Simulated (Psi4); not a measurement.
# SiCNF2 (SMILES N#C[Si](F)F) at U-wB97M-V/aug-cc-pVDZ

Aim: the vertical ionisation energy of SiCNF2 at U-wB97M-V/aug-cc-pVDZ, from 2 runs. 

The results are computed with Psi4 1.11.

2 further runs of the same task are left out: 2 that didn't finish.

## 1. Starting point

The species is SiCNF2 (5 atoms), meant as a doublet with charge 0. SMILES: `N#C[Si](F)F`. The shape is that of a PBE0-D4/def2-TZVP optimisation.

Bond lengths: N1–C2 1.152 Å, C2–Si3 1.842 Å, Si3–F4 1.580 Å, Si3–F5 1.580 Å. Angles: N1–C2–Si3 172.4°, C2–Si3–F4 107.6°, C2–Si3–F5 107.6°, F4–Si3–F5 108.8°.

## 2. A single-point energy at U-wB97M-V/aug-cc-pVDZ

cf2nsi.xyz

```xyz
5
CF2NSi
N      1.426100    -1.103800     1.364300
C      0.743000    -0.566400     0.607500
Si    -0.192800     0.214100    -0.773500
F     -1.655600    -0.382400    -0.757500
F     -0.270900     1.764900    -0.482300
```

run.py

```python
import psi4

psi4.set_memory('1600 MB')
psi4.set_num_threads(1)
psi4.set_output_file('output.dat', False)

with open('cf2nsi.xyz') as f:
    atoms = ''.join(f.readlines()[2:])
mol = psi4.geometry('0 2\n' + atoms + 'symmetry c1')

options = {'basis': 'aug-cc-pVDZ', 'reference': 'uks', 'puream': True, 'e_convergence': 1e-09, 'd_convergence': 1e-08, 'scf_type': 'pk', 'dft_radial_points': 99, 'dft_spherical_points': 590, 'maxiter': 200}
psi4.set_options(options)

energy_value, wavefunction = psi4.energy("wb97m-v", return_wfn=True)
print(f'wb97m-v energy: {energy_value:.10f} Eh')
```

Command:

```sh
$ python run.py
```

output.dat:

```text
[...]
  Running in c1 symmetry.
[...]
  Nuclear repulsion =  200.026103011271232
[...]
  Multiplicity = 2
[...]
  Nalpha       = 23
  Nbeta        = 22
[...]
    Number of basis functions: 119
[...]
   @UKS iter   1:  -581.81730301533037   -8.60400e-01   5.52202e-03 ADIIS/DIIS
[...]
   @UKS iter  16:  -582.03678399798423   -9.66338e-12   8.19903e-09 DIIS
[...]
   @S^2 Observed:                7.510863838E-01
[...]
    Orbital Energies [Eh]
    ---------------------
    Alpha Occupied:
       1A    -66.576571     2A    -24.977194     3A    -24.977191
       4A    -14.569768     5A    -10.414673     6A     -5.590910
       7A     -3.907190     8A     -3.905517     9A     -3.903929
      10A     -1.395193    11A     -1.376570    12A     -1.069601
      13A     -0.766360    14A     -0.671688    15A     -0.659185
      16A     -0.627733    17A     -0.595936    18A     -0.594362
      19A     -0.579557    20A     -0.510756    21A     -0.487168
      22A     -0.483739    23A     -0.363625
    Alpha Virtual:
      24A      0.010048    25A      0.011199    26A      0.030310
[...]
  @UKS Final Energy:  -582.03678399798423
   => Energetics <=
    Nuclear Repulsion Energy =            200.0261030112712319
    One-Electron Energy =               -1201.3410621350517431
    Two-Electron Energy =                 459.3897844946963573
    DFT Exchange-Correlation Energy =     -40.2980998373367925
    Empirical Dispersion Energy =           0.0000000000000000
    VV10 Nonlocal Energy =                  0.1864904684366527
    Total Energy =                       -582.0367839979842302
[...]
 Multipole Moments:
 ------------------------------------------------------------------------------------
     Multipole            Electronic (a.u.)      Nuclear  (a.u.)        Total (a.u.)
 ------------------------------------------------------------------------------------
 L = 1.  Multiply by 2.5417464519 to convert [e a0] to [Debye]
 Dipole X            :         -1.7537340            1.5428249           -0.2109091
 Dipole Y            :          1.3426586           -1.0932037            0.2494549
 Dipole Z            :         -1.6524348            0.7669656           -0.8854692
 Magnitude           :                                                    0.9438041
[...]
```

Standard output:

```text
wb97m-v energy: -582.0367839980 Eh
```

Run time: 3.8 min. Hardware: 1 thread of Intel Xeon Platinum 8175M at 2.50GHz (Skylake/Cascade Lake), shared host; peak memory 0.98 GiB.

## 3. The singlet cation at the same level

job.json

```json
{
  "schema_name": "qcschema_input",
  "schema_version": 1,
  "molecule": {
    "schema_name": "qcschema_molecule",
    "schema_version": 2,
    "symbols": ["N", "C", "Si", "F", "F"],
    "geometry": [2.69493843, -2.0858797, 2.57815335, 1.40406651, -1.07034088, 1.14800862, -0.3643392, 0.40459036, -1.46170316, -3.12863057, -0.72263127, -1.43146754, -0.51192681, 3.33517764, -0.91141491],
    "molecular_charge": 1,
    "molecular_multiplicity": 1,
    "fix_symmetry": "c1"
  },
  "driver": "energy",
  "model": {
    "method": "wb97m-v",
    "basis": "aug-cc-pVDZ"
  },
  "keywords": {
    "puream": true,
    "e_convergence": 1e-09,
    "d_convergence": 1e-08,
    "scf_type": "pk",
    "dft_radial_points": 99,
    "dft_spherical_points": 590
  }
}
```

Command:

```sh
$ psi4 --qcschema job.json -n 1 --memory 1600MB
```

stdout:

```text
[...]
  Running in c1 symmetry.
[...]
  Nuclear repulsion =  200.026103029571544
[...]
  Multiplicity = 1
[...]
  Nalpha       = 22
  Nbeta        = 22
[...]
    Number of basis functions: 119
[...]
   @RKS iter   1:  -581.45966397354675   -5.02761e-01   5.25789e-03 ADIIS/DIIS
[...]
   @RKS iter  14:  -581.65515849451310   -4.09273e-12   6.25014e-09 DIIS
[...]
    Orbital Energies [Eh]
    ---------------------
    Doubly Occupied:
       1A    -66.912143     2A    -25.238730     3A    -25.238723
       4A    -14.809384     5A    -10.655000     6A     -5.917738
       7A     -4.235456     8A     -4.231249     9A     -4.229516
      10A     -1.645638    11A     -1.626191    12A     -1.296150
      13A     -1.013069    14A     -0.914802    15A     -0.902258
      16A     -0.870155    17A     -0.836343    18A     -0.835794
      19A     -0.823869    20A     -0.720645    21A     -0.704641
      22A     -0.704111
[...]
  @RKS Final Energy:  -581.65515849451310
   => Energetics <=
    Nuclear Repulsion Energy =            200.0261030295715443
    One-Electron Energy =               -1189.4846142491035152
    Two-Electron Energy =                 447.7222481433573193
    DFT Exchange-Correlation Energy =     -40.1028162984856991
    Empirical Dispersion Energy =           0.0000000000000000
    VV10 Nonlocal Energy =                  0.1839208801471707
    Total Energy =                       -581.6551584945131026
[...]
 Multipole Moments:
 ------------------------------------------------------------------------------------
     Multipole            Electronic (a.u.)      Nuclear  (a.u.)        Total (a.u.)
 ------------------------------------------------------------------------------------
 L = 1.  Multiply by 2.5417464519 to convert [e a0] to [Debye]
 Dipole X            :         -1.1711809            1.5428249            0.3716440
 Dipole Y            :          1.0704398           -1.0932037           -0.0227639
 Dipole Z            :         -2.4594378            0.7669656           -1.6924722
 Magnitude           :                                                    1.7329454
[...]
```

The result, in JSON:

```text
{
 "driver": "energy",
 "model": {
  "method": "wb97m-v",
  "basis": "aug-cc-pVDZ"
 },
 "success": true,
 "return_result": -581.6551584945131,
 "properties": {
  "calcinfo_nbasis": 119,
  "calcinfo_nmo": 119,
  "calcinfo_nalpha": 22,
  "calcinfo_nbeta": 22,
  "calcinfo_natom": 5,
  "nuclear_repulsion_energy": 200.02610302957154,
  "return_energy": -581.6551584945131,
  "scf_one_electron_energy": -1189.4846142491035,
  "scf_two_electron_energy": 447.7222481433573,
  "scf_vv10_energy": 0.18392088014717067,
  "scf_xc_energy": -40.1028162984857,
  "scf_dipole_moment": [0.3716440376904453, -0.0227638871377982, -1.692472215943678],
  "scf_total_energy": -581.6551584945131,
  "scf_iterations": 14
 }
}
```

Wall time 2.9 min (1 thread of Intel Xeon Platinum 8175M at 2.50GHz (Skylake/Cascade Lake), shared host); peak memory 1 GiB.

## 4. What came out

At U-wB97M-V/aug-cc-pVDZ:

| quantity | value |
| --- | --- |
| doublet SiCNF2: total energy | -582.03678 Eh |
| doublet SiCNF2: dipole moment | 2.40 D |
| doublet SiCNF2: HOMO energy (highest over α and β) | -9.89 eV |
| doublet SiCNF2: LUMO energy (lowest over α and β) | -2.31 eV |
| doublet SiCNF2: ⟨S²⟩ | 0.751 |
| singlet cation: total energy | -581.65516 Eh |
| singlet cation: HOMO energy | -19.16 eV |
| singlet cation: LUMO energy | -10.75 eV |
| singlet cation: HOMO–LUMO gap | 8.41 eV |
| vertical ionisation energy (to the singlet cation) | 10.385 eV |

Removing an electron at fixed nuclei costs 10.38 eV (1002 kJ/mol). Only the singlet of the ionised species was computed; a triplet could lie lower.
